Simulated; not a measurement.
# CH3CdCl (SMILES [CH3][Cd][Cl]) at PBE0/def2-SVP (core potential)

What is the electronic atomisation energy of CH3CdCl at PBE0/def2-SVP (core potential)? 

The calculation is run with an electronic-structure code.

42 further runs of the same task are left out: 4 that didn't finish, 38 set aside as unsound or not needed. Runs told in other sessions of the task aren't counted.

### 1 The system as given

The species is CH3CdCl (6 atoms), meant as a singlet with charge 0. SMILES: `[CH3][Cd][Cl]`. The shape is that of a PBE0-D4/def2-TZVP optimisation.

Bond lengths: C1–Cd2 2.094 Å, Cd2–Cl3 2.292 Å, C1–H4 1.090 Å, C1–H5 1.090 Å, C1–H6 1.090 Å. Angles: C1–Cd2–Cl3 180.0°, Cd2–C1–H4 109.6°, Cd2–C1–H5 109.6°, Cd2–C1–H6 109.6°, H4–C1–H5 109.3°, H4–C1–H6 109.3°, H5–C1–H6 109.3°.

### 2 The energy at PBE0/def2-SVP (core potential)

Input file molecule.yaml:

```yaml
basis:
  gaussian:
    orbitals: def2-SVP
crystal:
  periodic: [false, false, false]
  atoms:
    - {symbol: C, position_ang: [-0.375000, 0.772500, -0.220900]}
    - {symbol: Cd, position_ang: [0.516500, -1.055600, 0.276900]}
    - {symbol: Cl, position_ang: [1.492700, -3.056900, 0.821800]}
    - {symbol: H, position_ang: [-1.188500, 0.602900, -0.926000]}
    - {symbol: H, position_ang: [-0.769800, 1.244100, 0.678700]}
    - {symbol: H, position_ang: [0.366100, 1.428900, -0.676600]}
hamiltonian:
  xc: {name: PBE0}
accuracy: high
output:
  orbitals: {seedname: orbitals}
```

Launch:

```bash
$ dft run molecule.yaml --threads 1 --pin off --max-ram 2610MiB --events-out events.jsonl --progress --plain --runs-dir runs
```

Output:

```text
Warning: RAYON_NUM_THREADS=1 ignored (pool sized by the plan → 1); use --threads N
Functional definition: PBE0
  name "PBE0"
  parameter a = 0.25
  parameter kappa = 0.804
  parameter beta = 0.06672455060314922
  exchange = (1 - a)*pbe_x(kappa = kappa, mu = beta*pi^2/3) + a*exact_x
  correlation = pbe_c(beta = beta)
1696 factors; integrals over basis functions are off by at most 7.9e-9 eV
mean field evaluation 1: about -18157.3720 eV, gradient 4.9e1 eV
mean field evaluation 2: about -18152.2030 eV, gradient 6.3e1 eV
mean field evaluation 4: about -18163.3810 eV, gradient 2.6e0 eV
mean field evaluation 8: about -18163.5843 eV, gradient 2.4e-1 eV
mean field evaluation 16: about -18163.5844 eV, gradient 5.3e-6 eV
mean field -18163.58441327 eV, -667.4994154679 hartree, gradient 1.0e-8 eV, S^2 0.000000; 0 other end points of the search recorded, 0 dependent functions left out
reference -18163.58441602 eV, -667.4994155689 hartree; 23, 23 occupied and 55, 55 virtual orbitals, 1696 factors
Total energy: -18163.58441602 eV, -667.4994155689 hartree
```

It took 6.6 s on 1 thread of Arm Neoverse V2, shared host; peak memory 0.25 GiB.

### 3 The C atom, same level

Input file input.yaml:

```yaml
crystal:
  periodic: [false, false, false]
  atoms:
    - symbol: C
      position_ang: [0.000000, 0.000000, 0.000000]
basis:
  gaussian: {orbitals: def2-SVP}
magnetization: {spin_polarized: true, initial_magnetization: 2}
hamiltonian: {xc: pbe0}
accuracy: high
```

Launch:

```bash
$ dft run input.yaml --threads 1 --pin off --max-ram 2610MiB --events-out events.jsonl --progress --plain --runs-dir runs
```

Output, shortened:

```text
Warning: RAYON_NUM_THREADS=1 ignored (pool sized by the plan → 1); use --threads N
[... 7 set-up lines as earlier in the session ...]
95 factors; integrals over basis functions are off by at most 1.9e-9 eV
mean field evaluation 1: about -1027.4469 eV, gradient 3.5e0 eV
mean field evaluation 2: about -1027.5152 eV, gradient 8.1e-1 eV
mean field evaluation 4: about -1027.5196 eV, gradient 2.5e-1 eV
mean field evaluation 8: about -1027.5200 eV, gradient 2.8e-5 eV
mean field -1027.52000482 eV, -37.7606636989 hartree, gradient 3.8e-8 eV, S^2 2.002432; 0 other end points of the search recorded, 0 dependent functions left out
reference -1027.52000597 eV, -37.7606637411 hartree; 4, 2 occupied and 10, 12 virtual orbitals, 95 factors
Total energy: -1027.52000597 eV, -37.7606637411 hartree
```

It took 0.24 s on 1 thread of Arm Neoverse V2, shared host.

### 4 The Cd atom, same level

Input file input.yaml:

```yaml
crystal:
  periodic: [false, false, false]
  atoms:
    - {symbol: Cd, position_ang: [0.000000, 0.000000, 0.000000]}
basis:
  gaussian:
    orbitals: def2-SVP
hamiltonian:
  xc: {name: PBE0}
accuracy: high
```

Run the same way, it converges to -167.73406 Eh (log not shown).

### 5 The Cl atom, same level

Input file in.yaml:

```yaml
crystal:
  periodic: [false, false, false]
  atoms:
    - {symbol: Cl, position_ang: [0.000000, 0.000000, 0.000000]}
basis:
  gaussian:
    orbitals: def2-SVP
magnetization:
  spin_polarized: true
  initial_magnetization: 1
hamiltonian:
  xc: pbe0
accuracy: high
```

Run the same way, it converges to -459.83853 Eh (log not shown).

### 6 The H atom

Input file molecule.yaml:

```yaml
basis:
  gaussian:
    orbitals: def2-SVP
crystal:
  periodic: [false, false, false]
  atoms:
    - {symbol: H, position_ang: [0.000000, 0.000000, 0.000000]}
magnetization:
  spin_polarized: true
  initial_magnetization: 1
hamiltonian:
  xc: {name: PBE0}
accuracy: high
```

Run the same way, it converges to -0.50029 Eh (log not shown).

### 7 Outcome

Level: PBE0/def2-SVP (core potential).

| quantity | value |
| --- | --- |
| molecule: total energy | -667.49942 Eh |
| molecule: HOMO energy | -8.12 eV |
| molecule: LUMO energy | -0.64 eV |
| molecule: HOMO–LUMO gap | 7.49 eV |
| C atom: total energy | -37.76066 Eh |
| C atom: ⟨S²⟩ | 2.002 |
| Cd atom: total energy | -167.73406 Eh |
| Cl atom: total energy | -459.83853 Eh |
| Cl atom: ⟨S²⟩ | 0.752 |
| H atom: total energy | -0.50029 Eh |
| H atom: ⟨S²⟩ | 0.750 |
| electronic atomisation energy | 18.103 eV |

In words: Taking the molecule apart into free atoms costs 18.10 eV (1747 kJ/mol), before zero-point energy and without spin-orbit coupling.
